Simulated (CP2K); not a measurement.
# TiO2 (SMILES [O]=[Ti]=[O]) at HF-D4/TZVP-MOLOPT-SCAN-GTH (core potential, admm exchange PBEX, admm type ADMMP, ngrids 5)

What is the vertical ionisation energy of TiO2 at HF-D4/TZVP-MOLOPT-SCAN-GTH (core potential, admm exchange PBEX, admm type ADMMP, ngrids 5)? 

The results are computed with CP2K 2026.2.

3 further runs of the same task are left out: 2 that didn't finish, 1 set aside as unsound or not needed.

## Step 1: Starting point

The species is TiO2 (3 atoms), meant as a singlet with charge 0. As SMILES, `[O]=[Ti]=[O]`. Geometry: a GFN2-xTB relaxation, a rough one for these elements and not checked as a minimum.

Bond lengths: Ti1–O2 1.630 Å, Ti1–O3 1.630 Å. Angles: O2–Ti1–O3 113.6°.

## Step 2: The charge distribution at HF-D4/TZVP-MOLOPT-SCAN-GTH (core potential, admm exchange PBEX, admm type ADMMP, ngrids 5)

gas.inp

```
&FORCE_EVAL
  METHOD QUICKSTEP
  &DFT
    BASIS_SET_FILE_NAME BASIS_MOLOPT_UZH
    BASIS_SET_FILE_NAME BASIS_ADMM_UZH
    POTENTIAL_FILE_NAME POTENTIAL_UZH
    CHARGE 0
    MULTIPLICITY 1
    &QS
      METHOD GAPW_XC
      EPS_DEFAULT 1.0E-10
    &END
    &MGRID
      CUTOFF 250
      REL_CUTOFF 50
      NGRIDS 5
    &END
    &POISSON
      PERIODIC NONE
      POISSON_SOLVER WAVELET
    &END
    &SCF
      SCF_GUESS ATOMIC
      EPS_SCF 1.0E-07
      MAX_SCF 40
      &OT ON
        MINIMIZER DIIS
        PRECONDITIONER FULL_ALL
      &END
      &OUTER_SCF
        EPS_SCF 1.0E-07
        MAX_SCF 10
      &END
    &END
    &XC
      &XC_FUNCTIONAL NONE
      &END
      &HF
        FRACTION 1
        &SCREENING
          EPS_SCHWARZ 1.0E-09
          SCREEN_ON_INITIAL_P F
        &END
        &INTERACTION_POTENTIAL
          POTENTIAL_TYPE COULOMB
        &END
        &MEMORY
          MAX_MEMORY 1050
        &END
      &END
      &VDW_POTENTIAL
        POTENTIAL_TYPE PAIR_POTENTIAL
        &PAIR_POTENTIAL
          TYPE DFTD4
          REFERENCE_FUNCTIONAL HF
        &END
      &END
    &END
    &AUXILIARY_DENSITY_MATRIX_METHOD
      ADMM_TYPE ADMMP
      EXCH_CORRECTION_FUNC PBEX
    &END
    &PRINT
      &MOMENTS
        PERIODIC F
        REFERENCE COM
        MAX_MOMENT 2
      &END
      &MO_CUBES
        NLUMO 5
        NHOMO -1
        WRITE_CUBE F
      &END
      &HIRSHFELD OFF
      &END
      &EEQ_CHARGES ON
      &END
      &OVERLAP_CONDITION ON
      &END
      &KINETIC_ENERGY ON
      &END
    &END
  &END
  &SUBSYS
    &CELL
      ABC [angstrom] 9.7 9.7 9.7
      PERIODIC NONE
    &END
    &COORD
      UNIT bohr
      Ti     0.0085983    -0.0107336    -1.1237256
      O      2.5726542    -0.0378323     0.5819034
      O     -2.5812336     0.0485471     0.5418223
    &END
    &TOPOLOGY
      &CENTER_COORDINATES
      &END
    &END
    &KIND Ti
      BASIS_SET ORB TZVP-MOLOPT-SCAN-GTH-q12
      BASIS_SET AUX_FIT admm-dzp-q12
      POTENTIAL GTH-PBE0-q12
    &END
    &KIND O
      BASIS_SET ORB TZVP-MOLOPT-SCAN-GTH-q6
      BASIS_SET AUX_FIT admm-dzp-q6
      POTENTIAL GTH-PBE0-q6
    &END
  &END
  &PRINT
    &FORCES ON
    &END
  &END
&END
&GLOBAL
  PROJECT_NAME gas
  RUN_TYPE ENERGY_FORCE
  PRINT_LEVEL MEDIUM
&END
```

Run with:

```bash
$ OMP_NUM_THREADS=1 cp2k.psmp -i gas.inp > gas.out 2>&1
```

The program printed, cut to the lines that bear on the results:

```text
CP2K| version string:                                       CP2K version 2026.2
[...]
 GLOBAL| Method name                                                        CP2K
[...]
 GLOBAL| Run type                                                   ENERGY_FORCE
[...]
 DFT| Spin restricted Kohn-Sham (RKS) calculation                            RKS
 DFT| Multiplicity                                                             1
[...]
 DFT| Charge                                                                   0
[...]
 QS| Method:                                                             GAPW_XC
[...]
 QS| Density cutoff [a.u.]:                                                125.0
[...]
 QS| Relative density cutoff [a.u.]:                                        25.0
[...]
                             - Atoms:                                          3
[...]
                             - Spherical basis functions:                     69
[...]
 Number of electrons:                                                         24
[...]
     1 OT DIIS     0.15E+00    2.2     0.13319182       -85.5731353206 -8.56E+01
[...]
     1 OT DIIS     0.15E+00    2.4     0.00000007       -88.0885807958 -2.40E-12
  *** SCF run converged in     1 steps ***
[...]
  Overlap energy of the core charge distribution:               0.00000000052757
  Self energy of the core charge distribution:               -189.03805473676383
  Core Hamiltonian energy:                                     49.24281722375279
  Hartree energy:                                              64.50570300868637
  Exchange-correlation energy:                                  1.81914626719320
  Hartree-Fock Exchange energy:                               -13.00978499654677
  Dispersion energy:                                           -0.00661060389456
[...]
                     Mulliken Population Analysis
 #  Atom  Element  Kind  Atomic population                           Net charge
       1     Ti       1         10.704009                              1.295991
       2     O        2          6.647923                             -0.647923
       3     O        2          6.648069                             -0.648069
 # Total charge                             24.000000                  0.000000
[...]
  Dipole moment [Debye]
    X=  0.6080055E-01 Y= -0.7533632E-01 Z= -0.7887014E+01  Total=      7.8876078
  Quadrupole moment [Debye*Angstrom]
[...]
 WARNING : did not converge in ot_eigensolver
 number of iterations          299  exceeded maximum
 current gradient / target gradient   1.3519918736705773E-004  /    1.0000000000000001E-005
[...]
 HOMO - LUMO gap [eV] :    9.787140
 ENERGY| Total FORCE_EVAL ( QS ) energy [hartree]            -88.088580795840500
 FORCES| Atomic forces [hartree/bohr]
 FORCES|   Atom     x               y               z               |f|
 FORCES|      1 -6.98842435E-04  7.93070164E-04 -5.60131961E-04   1.19628126E-03
 FORCES|      2  3.15379175E-03 -1.00509102E-03  8.15395051E-04   3.40902910E-03
 FORCES|      3 -3.16277768E-03  1.10925912E-03  1.91590745E-03   3.86061133E-03
 FORCES| Sum    -7.07828372E-04  8.97238264E-04  2.17117054E-03
 FORCES| Total atomic force                                       2.45357678E-03
[...]
```

Run time: 55 s. Hardware: 1 thread of Arm Neoverse V2, shared host; peak memory 0.55 GiB.

Atomic charges (e):

| atom | Mulliken |
| --- | --- |
| Ti1 | +1.296 |
| O2 | -0.648 |
| O3 | -0.648 |

(Part 1 of 2 ends here.)
